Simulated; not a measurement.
# GaW: a trial structure relaxed

Aim: relax a trial structure of GaW and see where it ends.

Program: an electronic-structure code. Level of theory: DFT PBE, scalar-relativistic, plane waves, PAW. These are calculated values, not measurements.

1 further run of the same task is left out (it didn't finish).

### Step 1. The structure to begin with

Symmetry: P6_3/mmc, No. 194, hexagonal system. Conventional cell: a = 3.638 Å, b = 3.638 Å, c = 5.196 Å, α = 90.00°, β = 90.00°, γ = 120.00°. Around Ga (site symmetry -6m2) lie 6 W at 2.47 Å. W (site symmetry -3m) has 6 Ga at 2.47 Å and 2 W at 2.60 Å as nearest neighbours.

Coordinates:

```cif
data_structure
_symmetry_space_group_name_H-M 'P6_3/mmc'
_symmetry_Int_Tables_number 194
_cell_length_a 3.6375
_cell_length_b 3.6375
_cell_length_c 5.1965
_cell_angle_alpha 90.000
_cell_angle_beta 90.000
_cell_angle_gamma 120.000
_cell_volume 59.55
loop_
_atom_site_label
_atom_site_type_symbol
_atom_site_symmetry_multiplicity
_atom_site_Wyckoff_symbol
_atom_site_fract_x
_atom_site_fract_y
_atom_site_fract_z
_atom_site_occupancy
Ga1 Ga 2 c 0.33333 0.66667 0.25000 1
W1 W 2 a 0.00000 0.00000 0.00000 1
```

A structure generator made this guess: species swapped into a database cell of NiAs (P6_3/mmc, No. 194), with W on the Ni sites and Ga on the As sites. Lengths come from tabulated atomic sizes and are only a guess.

### Step 2. Probe: one point on a coarse mesh

Contents of input.yaml:

```yaml
crystal:
  lattice:
    - [3.63751655, 0.0, 0.0]
    - [-1.81875828, 3.15018174, 0.0]
    - [0.0, 0.0, 5.19645262]
  atoms:
    - { symbol: Ga, position: [0.33333333, 0.66666667, 0.25] }
    - { symbol: Ga, position: [0.66666667, 0.33333333, 0.75] }
    - { symbol: W, position: [0.0, 0.0, 0.0] }
    - { symbol: W, position: [0.0, 0.0, 0.5] }
basis:
  ecutwfc: 420
kpoints:
  mp_grid: { grid: [6, 6, 4] }
hamiltonian:
  xc: pbe
scf:
  occupations: { method: gaussian, width: 0.1 }
  lower_state_search: "off"
output:
  forces: true
  stress: true
  eigenvalues: true
```

Launch:

```sh
$ dft run input.yaml --threads 1 --pin off --max-ram 2560MiB --backend cpu --events-out ev --progress --plain --runs-dir out
```

What it wrote, cut to the lines that bear on the results:

```text
[...]
SCF converged after 7 iterations
Free energy (F): -28330.631909 eV
[...]
E sigma→0 (E₀):  -28330.623386 eV
Entropy (-TS):   -0.017046 eV (-4.262 meV/atom)
Fermi energy:    17.943221 eV
[...]
--- Forces (eV/Å), atoms counted from 1 ---
  atom   1  Ga    -0.00000000     0.00000000    -0.00000000
  atom   2  Ga     0.00000000    -0.00000000     0.00000000
  atom   3  W      0.00000000     0.00000000     0.00000000
  atom   4  W      0.00000000     0.00000000     0.00000000
[...]
--- Stress (GPa, compression-positive) ---
       38.060669      -0.000000       0.000000
       -0.000000      38.060669      -0.000000
        0.000000      -0.000000      59.856026
  P = ⅓ Tr σ = 45.3258 GPa (453.258 kbar)
--- Band table (eV; the first three rows and the last of 21) ---
[...]
```

Run time: 1.2 s. Hardware: 1 thread of AMD EPYC 9R45 (Zen 5), shared host; peak memory 0.38 GiB.

The probe gives pressure 45.3 GPa, largest force 0.00 eV/Å, gap on this mesh none (metal). A guess like this is first relaxed loosely on the coarse mesh.

[end of part 1 of 3]
